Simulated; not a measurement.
# NbW: the cost of one run

Program: an electronic-structure code. Level of theory: DFT PBEsol, scalar-relativistic, plane waves, PAW. These are calculated values, not measurements.

1 further run of the same task is left out (it didn't finish).

## Step 1: Starting point

It takes space group Cmmm (No. 65, orthorhombic). Conventional cell: a = 3.235 Å, b = 4.547 Å, c = 4.598 Å, α = 90.00°, β = 90.00°, γ = 90.00°. Around Nb (site symmetry mmm) lie 4 Nb at 2.79 Å and 4 W at 2.81 Å. W (site symmetry mmm) is surrounded by 4 W at 2.79 Å and 4 Nb at 2.81 Å.

Coordinates:

```
CELL_PARAMETERS angstrom
1.61743 -2.27363 0.00000
1.61743 2.27363 0.00000
0.00000 0.00000 4.59849
ATOMIC_POSITIONS crystal
Nb 0.00000 0.00000 0.00000
W 0.50000 0.50000 0.50000
```

The structure comes from the Materials Project (structure only).

## Step 2: A distortion that keeps the symmetry

Against the listed cell: strain xx, yy, zz, yz, xz, xy = +1.3, +0.7, -0.5, +0.0, +0.0, +0.0 %.

Contents of input.yaml:

```yaml
crystal:
  lattice:
    - [1.6380352986, -2.2892239395, 0.0]
    - [1.6380352986, 2.2892239395, 0.0]
    - [0.0, 0.0, 4.5745824915]
  atoms:
    - { symbol: Nb, position: [0.0, 0.0, 0.0] }
    - { symbol: W, position: [0.5, 0.5, 0.5] }
basis:
  ecutwfc: 420
kpoints:
  mp_grid: { grid: [16, 16, 10] }
hamiltonian:
  xc: pbesol
scf:
  occupations: { method: gaussian, width: 0.1 }
output:
  forces: true
  stress: true
  eigenvalues: true
```

On the command line:

```bash
$ dft run input.yaml --threads 1 --pin off --max-ram 1331MiB --backend cpu --events-out ev --progress --plain --runs-dir out
```

What time and memory should one allow on 1 thread of an x86-64 CPU, shared host?

About 6.3 s, with a peak of 0.55 GiB.
